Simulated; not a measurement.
**Ta: one candidate structure**

Aim: relax Ta from this start, trigonal selenium type (P3_121, No. 152), and see where it ends.

Computed with an electronic-structure code (DFT PBEsol, scalar-relativistic, plane waves, PAW, unless a step's input says otherwise).

**1. The starting structure**

Symmetry: P3_121, No. 152, trigonal system. Conventional cell: a = 3.862 Å, b = 3.862 Å, c = 4.381 Å, α = 90.00°, β = 90.00°, γ = 120.00°. Ta (site symmetry 2) is surrounded by 2 Ta at 2.10 Å.

Structure file:

```cif
data_structure
_symmetry_space_group_name_H-M 'P 1'
_symmetry_Int_Tables_number 1
_cell_length_a 3.8616
_cell_length_b 3.8616
_cell_length_c 4.3811
_cell_angle_alpha 90.000
_cell_angle_beta 90.000
_cell_angle_gamma 120.000
_cell_volume 56.58
loop_
_atom_site_label
_atom_site_type_symbol
_atom_site_fract_x
_atom_site_fract_y
_atom_site_fract_z
_atom_site_occupancy
Ta1 Ta 0.22540 0.00000 0.33333 1
Ta2 Ta 0.00000 0.22540 0.66667 1
Ta3 Ta 0.77460 0.77460 0.00000 1
```

**2. Probe: one point at the start**

Contents of input.yaml:

```yaml
crystal:
  lattice:
    - [3.8615843961, 0.0, 0.0]
    - [-1.9307921981, 3.3442301859, 0.0]
    - [0.0, 0.0, 4.3810967634]
  atoms:
    - { symbol: Ta, position: [0.2254, 0.0, 0.3333333333] }
    - { symbol: Ta, position: [0.0, 0.2254, 0.6666666667] }
    - { symbol: Ta, position: [0.7746, 0.7746, 0.0] }
basis:
  ecutwfc: 420
kpoints:
  mp_grid: { grid: [6, 6, 4] }
hamiltonian:
  xc: pbesol
scf:
  occupations: { method: gaussian, width: 0.1 }
  lower_state_search: "off"
output:
  forces: true
  stress: true
  eigenvalues: true
```

The program printed:

```text
[... 27 lines left out ...]
SCF 1 converged in 6 iterations: F = -29409.495363 eV  dr2 = 6.22e-9
SCF converged after 6 iterations
Free energy (F): -29409.495363 eV
Harris-Foulkes:  -29409.495363 eV  (|F-HF|=8.73e-10)
Internal energy: -29409.480512 eV  (E = F + TS)
E sigma→0 (E₀):  -29409.487938 eV
Entropy (-TS):   -0.014851 eV (-4.950 meV/atom)
Fermi energy:    17.719265 eV
--- Per-component energies (eV) ---
  E_band       = -368.769399
  E_kinetic    = 1125.025274
  E_local      = -2219.557098  (includes V_loc(G=0)·N_el)
  E_nonlocal   = 70.168505
  E_hartree    = 813.797126
  E_xc         = -654.797648
  E_vxc        = -616.350064  (∫ρ·V_xc dr)
  E_paw        = -24826.397743  (= ΣΔE_a)
  E_vpaw       = -355.649578  (= ΣTr[D̂ρ^β])
  E_aug_tail   = 0.000484  (compensation charges beyond the density's cutoff)
  E_ewald      = -3718.360351
  E_core_change = 0.640939  (= ΣΔE_core)
  E_smearing   = -0.014851  (= −TS)
  E_closure    = 0.000000  (closes the sum)
  Σ components = -29409.495363   (vs F -29409.495363, Δ=0.00e0)
--- Forces (eV/Å), atoms counted from 1 ---
  atom   1  Ta    11.61760532     0.00000000     0.00000000
  atom   2  Ta    -5.80880266    10.06114134    -0.00000000
  atom   3  Ta    -5.80880266   -10.06114134    -0.00000000
  max |Σ_I F_I| component: 3.70e-17 eV/Å
--- Stress (GPa, compression-positive) ---
       33.823940       0.000000       0.000000
        0.000000      33.823940       0.000000
        0.000000      -0.000000      66.807863
  P = ⅓ Tr σ = 44.8186 GPa (448.186 kbar)
--- Band table (eV; the first three rows and the last of 24) ---
  k-point 0: bands = ["-50.3552", "-49.2755", "-49.2755", "-18.8204", "-18.8204", "-17.8862", "-16.3346", "-16.3346", "-16.0193", "-14.5557", "-14.5557", "-14.0569", "10.2504", "13.4538", "13.4538", "14.4828", "14.9227", "14.9227", "16.9224", "18.2535", "18.2535", "20.4947", "20.4947", "20.6723"]
  k-point 1: bands = ["-50.2626", "-49.6462", "-48.9968", "-19.0702", "-18.5244", "-17.9874", "-16.2758", "-16.2401", "-16.0227", "-14.7045", "-14.4354", "-14.1398", "10.9957", "13.3689", "13.4691", "14.3376", "15.0809", "15.4708", "16.8044", "17.2348", "17.6981", "19.8911", "20.0297", "20.5121"]
  k-point 2: bands = ["-50.0059", "-50.0059", "-48.8932", "-19.1721", "-18.2321", "-18.2321", "-16.2078", "-16.0877", "-16.0877", "-14.7884", "-14.3047", "-14.3047", "12.7620", "12.7620", "13.3361", "14.5186", "14.5186", "15.7672", "16.5358", "16.5358", "17.1311", "19.0492", "20.7195", "20.7195"]
  k-point 23: bands = ["-49.9884", "-49.9884", "-48.9275", "-19.2450", "-18.3559", "-18.3559", "-16.1859", "-16.0321", "-16.0321", "-14.9171", "-14.1917", "-14.1917", "13.8146", "14.3833", "14.6354", "14.6354", "16.3052", "16.3052", "16.4017", "17.8794", "17.8794", "18.0975", "19.4881", "19.4881"]
```

Run time: 3.3 s. Hardware: 1 thread of an Arm CPU, shared host; peak memory 0.31 GiB.

The probe gives pressure 44.8 GPa, largest force 11.62 eV/Å, gap on this mesh none (metal). Stress or forces are large, so a loose relaxation on a coarse mesh comes first.

**3. A loose first relaxation**

input.yaml, as its differences from that of step 2:

```diff
@@ -22 +22,6 @@
   eigenvalues: true
+relax:
+  adjacent_minimum: "off"
+  f_tol: 0.04
+  max_steps: 70
+  cell: { stress_tol: 0.4 }
```

The program printed:

```text
Warning: RAYON_NUM_THREADS=1 ignored (pool sized by the plan → 1); use --threads N
Engine: dft, aarch64-unknown-linux-gnu
Pseudopotentials: kind: paw
Pseudopotential: Ta, paw, valence charge 13, recommended cutoff 420 eV (normal), Ta.paw
Functional definition: PBEsol
  exchange = pbesol_x
  correlation = pbesol_c
Crystal: 3 atoms, lattice volume = 56.578 Å³
Basis set: ecut = 420 eV, 1119 PW (Γ), exchange–correlation on 54×54×60 points (8 copies of the dense FFT grid, shifted against one another)
Bands: 24, of which v1, the nominal top of the filled ones, is band 20 counted from 1 (19 counted from 0)
Symmetry: 6 space group operations
Space group: P3121 (ITA 152), of the structure as read, at distance tolerance 3.8e-5 Å
k-points: 24 of 144 (time reversal used)
Non-local potential: Ta, projectors of the file, l = 0: 3, l = 1: 2, l = 2: 2, l = 3: 1
PAW form: soft (Blöchl's): semilocal exchange-correlation on the pseudo side does not see the compensation charge
PAW frozen core: Ta, regenerated for the run's functional, and the local potential with it (the file was generated under x = pbe(κ = 0.804, μ = 0.2195149727645171), c = pbe(β = 0.06672455060314922))
PAW one-centre angular grid: Ta, 590 points (default); XC on 64 Gauss nodes
Initial density: superposition of atomic densities (neutral atoms: chi_scale 0, normalization atom), corrected by the library's trained network
Initial wavefunctions: pseudopotential atomic-orbital guess
Functional: x = pbesol(κ = 0.804, μ = 0.12345679012345678), c = pbesol(β = 0.046)
SCF iter   1: F=—  HF=-29409.502275 eV  |F-HF|=—  |Δ(HF+E_count)|=         —  Δρ=1.49e-2  dr2=5.97e-2  ethr=1.77e-3  ⟨swp⟩=4.7  Hψ=2500  notcnv=0
preconditioner: auto → Kerker (q_TF=auto, 2.564 Å⁻¹)  [metal: Δε(μ)=0.026 eV  Ē_g=4.491 eV  σ=0.100 eV  W_gap=0.15  n_scr=20 (ndim 8)  ℏωp=19.1 eV  f_vac=0.000  D(μ)=2.98/eV (n_scr^D=22)]
SCF iter   2: F=—  HF=-29409.497839 eV  |F-HF|=—  |Δ(HF+E_count)|=   4.44e-3  Δρ=8.64e-3  dr2=2.16e-2  ethr=1.53e-4  ⟨swp⟩=1.0  Hψ=768  notcnv=0
SCF iter   3: F=—  HF=-29409.495399 eV  |F-HF|=—  |Δ(HF+E_count)|=   2.44e-3  Δρ=8.54e-4  dr2=3.91e-4  ethr=5.54e-5  ⟨swp⟩=2.4  Hψ=882  notcnv=0
SCF iter   4: F=—  HF=-29409.495354 eV  |F-HF|=—  |Δ(HF+E_count)|=   4.47e-5  Δρ=1.72e-4  dr2=1.25e-5  ethr=1.00e-6  ⟨swp⟩=2.3  Hψ=774  notcnv=0
SCF iter   5: F=—  HF=-29409.495363 eV  |F-HF|=—  |Δ(HF+E_count)|=   9.05e-6  Δρ=2.99e-5  dr2=3.22e-7  ethr=3.20e-8  ⟨swp⟩=2.3  Hψ=773  notcnv=0
SCF iter   6: F=-29409.495363 eV  HF=-29409.495363 eV  |F-HF|=8.69e-10  |Δ(HF+E_count)|=   6.26e-8  Δρ=4.26e-6  dr2=6.22e-9  ethr=2.56e-10  ⟨swp⟩=5.6  Hψ=2398  notcnv=0
SCF 1 converged in 6 iterations: F = -29409.495363 eV  dr2 = 6.22e-9
relax step   1: F+E_penalty+E_count = -29409.49536305 eV  Δ(F+E_penalty+E_count) = +0.000e0 eV  max|allowed force component| = 1.162e1 eV/Å  Δτ_max = 0.0000 Å  P = +44.819 GPa  Ω = 56.578 Å³  (6 SCF iters, dr2 threshold 1.00e-7 eV, accepted)
Crystal: 3 atoms, lattice volume = 58.969 Å³
Basis set: ecut = 420 eV, 1167 PW (Γ), exchange–correlation on 54×54×60 points (8 copies of the dense FFT grid, shifted against one another)
Initial density: handed on by an earlier stage of this run
Initial wavefunctions: those handed on with the density
SCF iter   1: F=—  HF=-29414.806604 eV  |F-HF|=—  |Δ(HF+E_count)|=         —  Δρ=3.74e-2  dr2=1.23e0  ethr=3.10e-3  ⟨swp⟩=6.9  Hψ=2991  notcnv=0
preconditioner: auto → Kerker (q_TF=auto, 2.547 Å⁻¹)  [metal: Δε(μ)=0.023 eV  Ē_g=4.014 eV  σ=0.100 eV  W_gap=0.13  n_scr=20 (ndim 8)  ℏωp=18.7 eV  f_vac=0.000  D(μ)=3.93/eV (n_scr^D=40)]
SCF iter   2: F=—  HF=-29414.572065 eV  |F-HF|=—  |Δ(HF+E_count)|=   2.35e-1  Δρ=2.02e-2  dr2=3.52e-1  ethr=3.10e-3  ⟨swp⟩=2.0  Hψ=857  notcnv=0  defer=1
SCF iter   3: F=—  HF=-29414.474129 eV  |F-HF|=—  |Δ(HF+E_count)|=   9.79e-2  Δρ=2.17e-3  dr2=2.57e-3  ethr=9.03e-4  ⟨swp⟩=2.5  Hψ=868  notcnv=0  defer=3
SCF iter   4: F=—  HF=-29414.473738 eV  |F-HF|=—  |Δ(HF+E_count)|=   3.90e-4  Δρ=4.11e-4  dr2=9.27e-5  ethr=6.58e-6  ⟨swp⟩=2.4  Hψ=904  notcnv=0  defer=3
SCF iter   5: F=—  HF=-29414.473738 eV  |F-HF|=—  |Δ(HF+E_count)|=   2.72e-7  Δρ=8.12e-5  dr2=3.88e-6  ethr=2.38e-7  ⟨swp⟩=2.1  Hψ=876  notcnv=0  defer=3
SCF iter   6: F=-29414.473738 eV  HF=-29414.473738 eV  |F-HF|=9.82e-9  |Δ(HF+E_count)|=   4.14e-7  Δρ=1.31e-5  dr2=6.67e-8  ethr=7.69e-10  ⟨swp⟩=7.2  Hψ=2819  notcnv=0
SCF 2 converged in 6 iterations: F = -29414.473738 eV  dr2 = 6.67e-8
relax step   2: F+E_penalty+E_count = -29414.47373757 eV  Δ(F+E_penalty+E_count) = -4.978e0 eV  max|allowed force component| = 4.779e0 eV/Å  Δτ_max = 0.1991 Å  P = +9.527 GPa  Ω = 58.969 Å³  energy of the carried Pulay correction = -1.006e-3 eV  (6 SCF iters, dr2 threshold 3.00e-7 eV, accepted)
Crystal: 3 atoms, lattice volume = 57.289 Å³
Basis set: ecut = 420 eV, 1143 PW (Γ), exchange–correlation on 54×54×60 points (8 copies of the dense FFT grid, shifted against one another)
iter 1 solved again at ethr=1.70e-3 eV; its pass at ethr=3.10e-3 eV (dr2=6.63e-1 eV) is discarded
SCF iter   1: F=—  HF=-29416.375285 eV  |F-HF|=—  |Δ(HF+E_count)|=         —  Δρ=3.26e-2  dr2=6.62e-1  ethr=1.70e-3  ⟨swp⟩=1.0  Hψ=3742  notcnv=0
preconditioner: auto → Kerker (q_TF=auto, 2.559 Å⁻¹)  [metal: Δε(μ)=0.013 eV  Ē_g=4.221 eV  σ=0.100 eV  W_gap=0.07  n_scr=20 (ndim 8)  ℏωp=19.0 eV  f_vac=0.000  D(μ)=3.56/eV (n_scr^D=28)]
SCF iter   2: F=—  HF=-29416.239754 eV  |F-HF|=—  |Δ(HF+E_count)|=   1.36e-1  Δρ=1.83e-2  dr2=2.18e-1  ethr=1.70e-3  ⟨swp⟩=1.0  Hψ=576  notcnv=0
SCF iter   3: F=—  HF=-29416.174839 eV  |F-HF|=—  |Δ(HF+E_count)|=   6.49e-2  Δρ=1.69e-3  dr2=1.33e-3  ethr=5.58e-4  ⟨swp⟩=2.1  Hψ=898  notcnv=0
SCF iter   4: F=—  HF=-29416.174748 eV  |F-HF|=—  |Δ(HF+E_count)|=   9.13e-5  Δρ=2.25e-4  dr2=2.48e-5  ethr=3.40e-6  ⟨swp⟩=3.0  Hψ=1085  notcnv=0
SCF iter   5: F=—  HF=-29416.174759 eV  |F-HF|=—  |Δ(HF+E_count)|=   1.10e-5  Δρ=4.78e-5  dr2=1.10e-6  ethr=6.37e-8  ⟨swp⟩=1.3  Hψ=627  notcnv=0
SCF iter   6: F=-29416.174759 eV  HF=-29416.174759 eV  |F-HF|=7.28e-10  |Δ(HF+E_count)|=   1.36e-7  Δρ=7.04e-6  dr2=1.89e-8  ethr=7.69e-10  ⟨swp⟩=6.7  Hψ=2513  notcnv=0
SCF 3 converged in 6 iterations: F = -29416.174759 eV  dr2 = 1.89e-8
relax step   3: F+E_penalty+E_count = -29416.17475909 eV  Δ(F+E_penalty+E_count) = -1.701e0 eV  max|allowed force component| = 1.431e0 eV/Å  Δτ_max = 0.1614 Å  P = +5.251 GPa  Ω = 57.289 Å³  energy of the carried Pulay correction = -3.036e-4 eV  (6 SCF iters, dr2 threshold 3.00e-7 eV, accepted)
[... from here on, the SCF cycles and remarks between the steps are left out ...]
relax step   4: F+E_penalty+E_count = -29416.72856183 eV  Δ(F+E_penalty+E_count) = -5.538e-1 eV  max|allowed force component| = 3.625e-1 eV/Å  Δτ_max = 0.0716 Å  P = +3.582 GPa  Ω = 56.945 Å³  energy of the carried Pulay correction = -1.570e-4 eV  (5 SCF iters, dr2 threshold 3.00e-7 eV, accepted)
relax step   5: F+E_penalty+E_count = -29417.34989720 eV  Δ(F+E_penalty+E_count) = -6.213e-1 eV  max|allowed force component| = 6.718e-1 eV/Å  Δτ_max = 0.0155 Å  P = +0.510 GPa  Ω = 56.787 Å³  energy of the carried Pulay correction = -8.958e-5 eV  (5 SCF iters, dr2 threshold 3.00e-7 eV, accepted)
relax step   6: F+E_penalty+E_count = -29417.99755414 eV  Δ(F+E_penalty+E_count) = -6.477e-1 eV  max|allowed force component| = 5.954e-1 eV/Å  Δτ_max = 0.0077 Å  P = -1.667 GPa  Ω = 56.104 Å³  energy of the carried Pulay correction = +2.040e-4 eV  (5 SCF iters, dr2 threshold 3.00e-7 eV, accepted)
relax step   7: F+E_penalty+E_count = -29418.59740606 eV  Δ(F+E_penalty+E_count) = -5.999e-1 eV  max|allowed force component| = 3.073e-1 eV/Å  Δτ_max = 0.0048 Å  P = -0.595 GPa  Ω = 54.857 Å³  energy of the carried Pulay correction = +7.502e-4 eV  (5 SCF iters, dr2 threshold 3.00e-7 eV, accepted)
relax step   8: F+E_penalty+E_count = -29419.09571507 eV  Δ(F+E_penalty+E_count) = -4.983e-1 eV  max|allowed force component| = 2.497e-1 eV/Å  Δτ_max = 0.0042 Å  P = +1.087 GPa  Ω = 53.314 Å³  energy of the carried Pulay correction = +1.443e-3 eV  (5 SCF iters, dr2 threshold 3.00e-7 eV, accepted)
relax step   9: F+E_penalty+E_count = -29419.41763683 eV  Δ(F+E_penalty+E_count) = -3.219e-1 eV  max|allowed force component| = 2.857e-1 eV/Å  Δτ_max = 0.0106 Å  P = +5.723 GPa  Ω = 51.823 Å³  energy of the carried Pulay correction = +2.131e-3 eV  (6 SCF iters, dr2 threshold 3.00e-7 eV, accepted)
relax step  10: F+E_penalty+E_count = -29419.50771636 eV  Δ(F+E_penalty+E_count) = -9.008e-2 eV  max|allowed force component| = 8.053e-2 eV/Å  Δτ_max = 0.0134 Å  P = -1.193 GPa  Ω = 53.235 Å³  energy of the carried Pulay correction = +1.479e-3 eV  (6 SCF iters, dr2 threshold 3.00e-7 eV, accepted)
relax step  11: F+E_penalty+E_count = -29419.52139715 eV  Δ(F+E_penalty+E_count) = -1.368e-2 eV  max|allowed force component| = 1.439e-1 eV/Å  Δτ_max = 0.0147 Å  P = -0.807 GPa  Ω = 53.189 Å³  energy of the carried Pulay correction = +1.500e-3 eV  (6 SCF iters, dr2 threshold 3.00e-7 eV, accepted)
relax step  12: F+E_penalty+E_count = -29419.52490539 eV  Δ(F+E_penalty+E_count) = -3.508e-3 eV  max|allowed force component| = 7.238e-3 eV/Å  Δτ_max = 0.0096 Å  P = -0.054 GPa  Ω = 52.968 Å³  energy of the carried Pulay correction = +1.601e-3 eV  (6 SCF iters, dr2 threshold 3.00e-7 eV, accepted)
Basis set: ecut = 420 eV, 1023 PW (Γ), exchange–correlation on 64×64×40 points (8 copies of the dense FFT grid, shifted against one another)
Initial wavefunctions: pseudopotential atomic-orbital guess (no wavefunctions were taken with the density)
iter 1 solved again at ethr=1.39e-7 eV; its pass at ethr=3.10e-3 eV (dr2=5.44e-5 eV) is discarded
SCF iter   1: F=—  HF=-29419.538101 eV  |F-HF|=—  |Δ(HF+E_count)|=         —  Δρ=9.63e-4  dr2=2.06e-5  ethr=1.39e-7  ⟨swp⟩=3.1  Hψ=3589  notcnv=0
preconditioner: auto → none  [metal: Δε(μ)=0.024 eV  Ē_g=4.498 eV  σ=0.100 eV  W_gap=0.13  n_scr=8 (ndim 8)  ℏωp=19.8 eV  f_vac=0.000  D(μ)=3.76/eV (n_scr^D=44)]
SCF iter   2: F=—  HF=-29419.538203 eV  |F-HF|=—  |Δ(HF+E_count)|=   1.01e-4  Δρ=4.80e-4  dr2=5.07e-6  ethr=5.28e-8  ⟨swp⟩=1.0  Hψ=576  notcnv=0
SCF iter   3: F=—  HF=-29419.538234 eV  |F-HF|=—  |Δ(HF+E_count)|=   3.13e-5  Δρ=6.52e-6  dr2=8.66e-9  ethr=1.30e-8  ⟨swp⟩=2.1  Hψ=973  notcnv=0
SCF iter   4: F=—  HF=-29419.538237 eV  |F-HF|=—  |Δ(HF+E_count)|=   3.37e-6  Δρ=1.21e-6  dr2=5.48e-10  ethr=2.22e-11  ⟨swp⟩=2.0  Hψ=1054  notcnv=0
iter 5 did not close the SCF: its close was put off for the readings that it lacked (scf_convergence_deferred on its scf_iter line)
SCF iter   5: F=-29419.538237 eV  HF=-29419.538237 eV  |F-HF|=4.73e-11  |Δ(HF+E_count)|=  8.00e-11  Δρ=3.22e-7  dr2=6.18e-11  ethr=1.40e-12  ⟨swp⟩=2.2  Hψ=960  notcnv=0
SCF iter   6: F=-29419.538237 eV  HF=-29419.538237 eV  |F-HF|=0.00e0  |Δ(HF+E_count)|=  1.82e-11  Δρ=1.62e-7  dr2=7.46e-12  ethr=1.00e-12  ⟨swp⟩=2.2  Hψ=1655  notcnv=0
SCF 13 converged in 6 iterations: F = -29419.538237 eV  dr2 = 7.46e-12
relax step  13: F+E_penalty+E_count = -29419.53823720 eV  Δ(F+E_penalty+E_count) = -1.333e-2 eV  max|allowed force component| = 7.220e-3 eV/Å  Δτ_max = 0.0000 Å  P = +0.086 GPa  Ω = 52.968 Å³  stress off target by 1.17e-1 GPa  SCF on the basis re-selected at this cell (its energy is not comparable with the rows above)  (6 SCF iters)
basis re-selected at this cell: Δ(F+E_penalty+E_count) = -1.333e-2 eV, ΔP = +0.140 GPa vs the last step (what re-selecting the basis moved, of the pressure what is left beyond the Pulay correction that the steps carried, after the strain that the cell walked since its last selection, with what the two solves' SCF thresholds leave and, on support functions, any second-order correction that the steps lacked; it is no measure of the basis error at this ecutwfc). The dense FFT grid was sized anew with the basis: this SCF ran on 32×32×20 points, the steps before it on 27×27×30, so part of this shift can come from that change (see relax.cell in the input reference). This SCF's stress stands 1.17e-1 GPa from its target on what of the cell is left free (relax.cell.stress_tol is 4.00e-1 GPa) and its largest allowed force component is 7.22e-3 eV/Å (relax.f_tol is 4.00e-2 eV/Å): within both
SCF converged after 6 iterations
Free energy (F): -29419.538237 eV
Harris-Foulkes:  -29419.538237 eV  (|F-HF|=0.00e0)
Internal energy: -29419.519433 eV  (E = F + TS)
E sigma→0 (E₀):  -29419.528835 eV
Entropy (-TS):   -0.018805 eV (-6.268 meV/atom)
Fermi energy:    18.829807 eV
--- Per-component energies (eV) ---
  E_band       = -298.742032
  E_kinetic    = 1100.424259
  E_local      = -1617.415263  (includes V_loc(G=0)·N_el)
  E_nonlocal   = 53.389991
  E_hartree    = 561.611983
  E_xc         = -651.543509
  E_vxc        = -612.209773  (∫ρ·V_xc dr)
  E_paw        = -24818.107768  (= ΣΔE_a)
  E_vpaw       = -346.155714  (= ΣTr[D̂ρ^β])
  E_aug_tail   = 0.000442  (compensation charges beyond the density's cutoff)
  E_ewald      = -4048.520509
  E_core_change = 0.640939  (= ΣΔE_core)
  E_smearing   = -0.018805  (= −TS)
  E_closure    = -0.000000  (closes the sum)
  Σ components = -29419.538237   (vs F -29419.538237, Δ=0.00e0)
--- Forces (eV/Å), atoms counted from 1 ---
  atom   1  Ta    -0.00721961    -0.00000000     0.00000000
  atom   2  Ta     0.00360981    -0.00625237    -0.00000000
  atom   3  Ta     0.00360981     0.00625237    -0.00000000
  max |Σ_I F_I| component: 1.73e-18 eV/Å
--- Stress (GPa, compression-positive) ---
        0.116535       0.000000      -0.000000
        0.000000       0.116535      -0.000000
       -0.000000      -0.000000       0.024916
  P = ⅓ Tr σ = 0.0860 GPa (0.860 kbar)
--- Band table (eV; the first three rows and the last of 24) ---
  k-point 0: bands = ["-48.0963", "-47.9407", "-47.9407", "-14.8998", "-14.8986", "-14.8986", "-14.8973", "-14.2505", "-14.2505", "-14.0659", "-13.9806", "-13.9806", "10.9129", "16.4700", "16.4700", "17.9102", "17.9117", "17.9117", "17.9131", "19.3979", "19.3979", "20.0028", "22.9920", "22.9920"]
  k-point 1: bands = ["-48.0573", "-47.9591", "-47.8993", "-14.9510", "-14.9510", "-14.6541", "-14.6540", "-14.6441", "-14.5120", "-14.4814", "-14.0595", "-14.0595", "12.5607", "16.0762", "16.0762", "17.4915", "17.7439", "17.7439", "18.4866", "18.4866", "19.5470", "21.9751", "22.9116", "22.9116"]
  k-point 2: bands = ["-47.9905", "-47.9905", "-47.8725", "-14.9328", "-14.9328", "-14.9242", "-14.9242", "-14.8055", "-14.3099", "-14.3088", "-14.3088", "-14.3078", "14.9625", "14.9625", "15.9930", "15.9930", "17.4182", "17.4194", "17.4194", "17.4206", "23.7241", "23.7257", "23.7257", "23.7274"]
  k-point 23: bands = ["-47.9515", "-47.9512", "-47.9512", "-15.1627", "-15.1623", "-15.1623", "-14.5055", "-14.5055", "-14.5052", "-14.2439", "-14.2430", "-14.2430", "15.4327", "15.4335", "15.4335", "18.2145", "18.2148", "18.2148", "18.5627", "18.5627", "18.5660", "20.9698", "20.9740", "20.9740"]
--- Relaxed structure (12 steps of the walk, 12 accepted, 1 SCFs on fresh bases) ---
  F+E_penalty+E_count = -29419.53823720 eV   max|allowed force component| = 7.220e-3 eV/Å   (the final SCF, on the basis selected at the relaxed cell)
  cell:  # Å, volume = 52.9685 Å³
    - [4.586448960085736, 3.4286370066344606e-11, -3.678694055367016e-17]
    - [-2.2932244800725607, 3.9719813125778254, 1.8393470276835077e-17]
    - [-4.173601549596215e-17, -3.1201466380560656e-28, 2.9075931305240994]
  atoms:
    - { symbol: Ta, position: [0.33345104432456135, 1.437604511949821e-18, 0.3333333333333333] }
    - { symbol: Ta, position: [6.066569272390053e-18, 0.33345104432456135, 0.6666666666666666] }
    - { symbol: Ta, position: [0.6665489556754385, 0.6665489556754386, -3.0523284249055396e-18] }
```

It took 52 s on 1 thread of an Arm CPU, shared host; peak memory 0.33 GiB.

Step by step:

```
step  E - E(step 1) (eV/cell)  largest force component (eV/Å)  pressure (GPa)  volume (Å³)
   1                   0.0000                         11.6176           44.82        56.58
   2                  -4.9784                          4.7787            9.53        58.97
   3                  -6.6794                          1.4307            5.25        57.29
   4                  -7.2332                          0.3625            3.58        56.94
   5                  -7.8545                          0.6718            0.51        56.79
   6                  -8.5022                          0.5954           -1.67        56.10
   7                  -9.1020                          0.3073           -0.60        54.86
   8                  -9.6004                          0.2497            1.09        53.31
   9                  -9.9223                          0.2857            5.72        51.82
  10                 -10.0124                          0.0805           -1.19        53.23
  11                 -10.0260                          0.1439           -0.81        53.19
  12                 -10.0295                          0.0072           -0.05        52.97
  13                 -10.0429                          0.0072            0.09        52.97
```

Step 1 is the start. Step 13 repeats the geometry before it on a plane-wave basis chosen anew for that cell, so its energy need not be comparable with the rows above.

|  | before | after | change |
| --- | --- | --- | --- |
| a (Å) | 3.862 | 4.586 | +18.8 % |
| b (Å) | 3.862 | 4.586 | +18.8 % |
| c (Å) | 4.381 | 2.908 | -33.6 % |
| volume (Å³/atom) | 18.86 | 17.66 | -6.4 % |
| shortest distance (Å) | 2.099 | 2.819 | +34.3 % |
| space group (0.01 Å) | P3_121 | R-3m | changed |

Forces and stress were held to the start's 6 operations: a distortion of lower symmetry was not tested.

(Continued in part 2 of 2.)
